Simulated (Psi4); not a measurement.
**CH6BeSi (BeMe(SiH3)): HF/cc-pVDZ**

What is the vertical ionisation energy of CH6BeSi (BeMe(SiH3)) at HF/cc-pVDZ? 

The calculation is run with Psi4 1.11.

**1. The structure to begin with**

CH6BeSi: 9 atoms, total charge 0, spin state singlet. As SMILES, `[CH3][Be][SiH3]`. Geometry: a GFN2-xTB relaxation, a rough one for these elements and not checked as a minimum.

Bond lengths: Be1–C2 1.730 Å, Be1–Si6 2.180 Å, C2–H3 1.092 Å, C2–H4 1.091 Å, C2–H5 1.092 Å, Si6–H7 1.473 Å, Si6–H8 1.473 Å, Si6–H9 1.474 Å. Some angles: C2–Be1–Si6 179.0°, Be1–C2–H3 114.0°, Be1–C2–H4 114.8°, Be1–C2–H5 114.1°, Be1–Si6–H7 117.3°, Be1–Si6–H8 116.9°, Be1–Si6–H9 116.5°, H3–C2–H4 104.3°, H3–C2–H5 104.2°, H4–C2–H5 104.3°.

**2. A single-point energy at HF/cc-pVDZ**

File calc.inp:

```
memory 1600 MB

molecule molecule1 {
  0 1
  Be     0.013050     0.014210     0.272500
  C     -0.001980    -0.014920     2.002180
  H     -0.985360    -0.211850     2.434710
  H      0.320600     0.912630     2.478250
  H      0.641730    -0.780540     2.440950
  Si     0.006760     0.021540    -1.907430
  H      1.266520     0.374780    -2.584770
  H     -0.939390     0.937910    -2.567930
  H     -0.321930    -1.253750    -2.568460
  symmetry c1
  no_reorient
  no_com
}

set reference rhf
set puream true
set e_convergence 1e-09
set d_convergence 1e-08
set scf_type pk

energy_value, wavefunction = energy('hf/cc-pVDZ', return_wfn=True)
oeprop(wavefunction, 'LOWDIN_CHARGES', 'MAYER_INDICES', 'QUADRUPOLE')
print_variables()
```

On the command line:

```sh
$ psi4 -n 1 calc.inp calc.out
```

calc.out, shortened:

```text
[...]
  Running in c1 symmetry.
[...]
  Nuclear repulsion =   70.279422674281435
[...]
  Multiplicity = 1
[...]
  Nalpha       = 15
  Nbeta        = 15
[...]
    Number of basis functions: 76
[...]
   @RHF iter   1:  -344.80746272294857   -8.65416e-01   5.17418e-03 DIIS/ADIIS
[...]
   @RHF iter  10:  -344.91547144568790   -1.70530e-12   3.12906e-09 DIIS
[...]
    Orbital Energies [Eh]
    ---------------------
    Doubly Occupied:
       1A    -68.747713     2A    -11.193679     3A     -6.100775
       4A     -4.680852     5A     -4.206694     6A     -4.206690
       7A     -4.205925     8A     -0.916961     9A     -0.706353
      10A     -0.528252    11A     -0.527947    12A     -0.457871
      13A     -0.457295    14A     -0.457021    15A     -0.392395
[...]
  @RHF Final Energy:  -344.91547144568790
   => Energetics <=
    Nuclear Repulsion Energy =             70.2794226742814345
    One-Electron Energy =                -614.8169418946472433
    Two-Electron Energy =                 199.6220477746778670
    Total Energy =                       -344.9154714456878992
[...]
 Multipole Moments:
 ------------------------------------------------------------------------------------
     Multipole            Electronic (a.u.)      Nuclear  (a.u.)        Total (a.u.)
 ------------------------------------------------------------------------------------
 L = 1.  Multiply by 2.5417464519 to convert [e a0] to [Debye]
 Dipole X            :         -0.2112748            0.2213436            0.0100688
 Dipole Y            :         -0.4616096            0.4687655            0.0071558
 Dipole Z            :         27.0148196          -26.3960536            0.6187660
 Magnitude           :                                                    0.6188893
 L = 2.  Multiply by 1.3450342976 to convert [e a0^2] to [Debye ang]
 Quadrupole XX       :        -35.7855745           14.5593955          -21.2261790
 Quadrupole XY       :         -0.0007211            0.0022217            0.0015007
[...]
```

It took 5.7 s on 1 thread of AMD EPYC 7R43 (Zen 3), shared host; peak memory 0.35 GiB.

**3. The doublet cation: energy and gradient at UHF/cc-pVDZ**

File calc.py:

```python
import psi4

psi4.set_memory(1600000000)
psi4.set_num_threads(1)
psi4.set_output_file('psi4.out', False)

molecule = psi4.geometry("""
1 2
Be     0.013050     0.014210     0.272500
C     -0.001980    -0.014920     2.002180
H     -0.985360    -0.211850     2.434710
H      0.320600     0.912630     2.478250
H      0.641730    -0.780540     2.440950
Si     0.006760     0.021540    -1.907430
H      1.266520     0.374780    -2.584770
H     -0.939390     0.937910    -2.567930
H     -0.321930    -1.253750    -2.568460
units angstrom
symmetry c1
no_reorient
no_com
""")

psi4.set_options({
    'basis': 'cc-pVDZ',
    'reference': 'uhf',
    'puream': True,
    'e_convergence': 1e-09,
    'd_convergence': 1e-08,
    'scf_type': 'pk',
    'maxiter': 200,
})

e = psi4.gradient('hf')
print('gradient / Eh bohr^-1')
print(e.np.round(6))
```

On the command line:

```sh
$ python calc.py
```

psi4.out, shortened:

```text
[...]
  Running in c1 symmetry.
[...]
  Nuclear repulsion =   70.279422674281435
[...]
  Multiplicity = 2
[...]
  Nalpha       = 15
  Nbeta        = 14
[...]
    Number of basis functions: 76
[...]
   @UHF iter   1:  -344.44192284326567   -4.99876e-01   5.14809e-03 ADIIS/DIIS
[...]
   @UHF iter  16:  -344.56320886512208   -6.13909e-12   6.08555e-09 DIIS
[...]
   @S^2 Observed:                7.699976775E-01
[...]
  @UHF Final Energy:  -344.56320886512208
   => Energetics <=
    Nuclear Repulsion Energy =             70.2794226742814345
    One-Electron Energy =                -607.5138515046169232
    Two-Electron Energy =                 192.6712199652133677
    Total Energy =                       -344.5632088651220784
  UHF NO Occupations:
  HONO-2 :   13  A 1.9986028
  HONO-1 :   14  A 1.9917979
[...]
 Multipole Moments:
 ------------------------------------------------------------------------------------
     Multipole            Electronic (a.u.)      Nuclear  (a.u.)        Total (a.u.)
 ------------------------------------------------------------------------------------
 L = 1.  Multiply by 2.5417464519 to convert [e a0] to [Debye]
 Dipole X            :         -0.2000241            0.2213436            0.0213195
 Dipole Y            :         -0.4376203            0.4687655            0.0311451
 Dipole Z            :         25.4760403          -26.3960536           -0.9200132
 Magnitude           :                                                    0.9207871
[...]
  -Total Gradient:
     Atom            X                  Y                   Z
    ------   -----------------  -----------------  -----------------
       1       -0.000048695473     0.000259174142    -0.060376033112
       2        0.000446106934     0.001207343298    -0.014825994369
       3        0.007197491366     0.001109739649     0.010209455520
       4       -0.002720670575    -0.007749570207     0.010133110936
       5       -0.004969085026     0.005364941366     0.010258321094
       6        0.000531826980    -0.000051053471     0.108693157459
       7       -0.016100589848    -0.004592642000    -0.021219717642
       8        0.011663082044    -0.011577168192    -0.021432885882
       9        0.004000533597     0.016029235416    -0.021439414004
[...]
```

Standard output:

```text
gradient / Eh bohr^-1
[[-4.90000e-05  2.59000e-04 -6.03760e-02]
 [ 4.46000e-04  1.20700e-03 -1.48260e-02]
 [ 7.19700e-03  1.11000e-03  1.02090e-02]
 [-2.72100e-03 -7.75000e-03  1.01330e-02]
 [-4.96900e-03  5.36500e-03  1.02580e-02]
 [ 5.32000e-04 -5.10000e-05  1.08693e-01]
 [-1.61010e-02 -4.59300e-03 -2.12200e-02]
 [ 1.16630e-02 -1.15770e-02 -2.14330e-02]
 [ 4.00100e-03  1.60290e-02 -2.14390e-02]]
```

It took 14 s on 1 thread of AMD EPYC 7R43 (Zen 3), shared host; peak memory 0.35 GiB.

**4. What came out**

At HF/cc-pVDZ:

| quantity | value |
| --- | --- |
| singlet CH6BeSi: total energy | -344.91547 Eh |
| singlet CH6BeSi: dipole moment | 1.57 D |
| singlet CH6BeSi: HOMO energy | -10.68 eV |
| singlet CH6BeSi: LUMO energy | 1.80 eV |
| singlet CH6BeSi: HOMO–LUMO gap | 12.48 eV |
| doublet cation: total energy | -344.56321 Eh |
| doublet cation: HOMO energy (highest over α and β) | -16.89 eV |
| doublet cation: LUMO energy (lowest over α and β) | -8.54 eV |
| doublet cation: ⟨S²⟩ | 0.770 |
| doublet cation: largest force on an atom | 5.589 eV/Å |
| vertical ionisation energy (to the doublet cation) | 9.586 eV |

In words: Removing an electron at fixed nuclei costs 9.59 eV (925 kJ/mol). The negative HOMO energy of the first species, 10.68 eV, lies 1.09 eV above that difference.
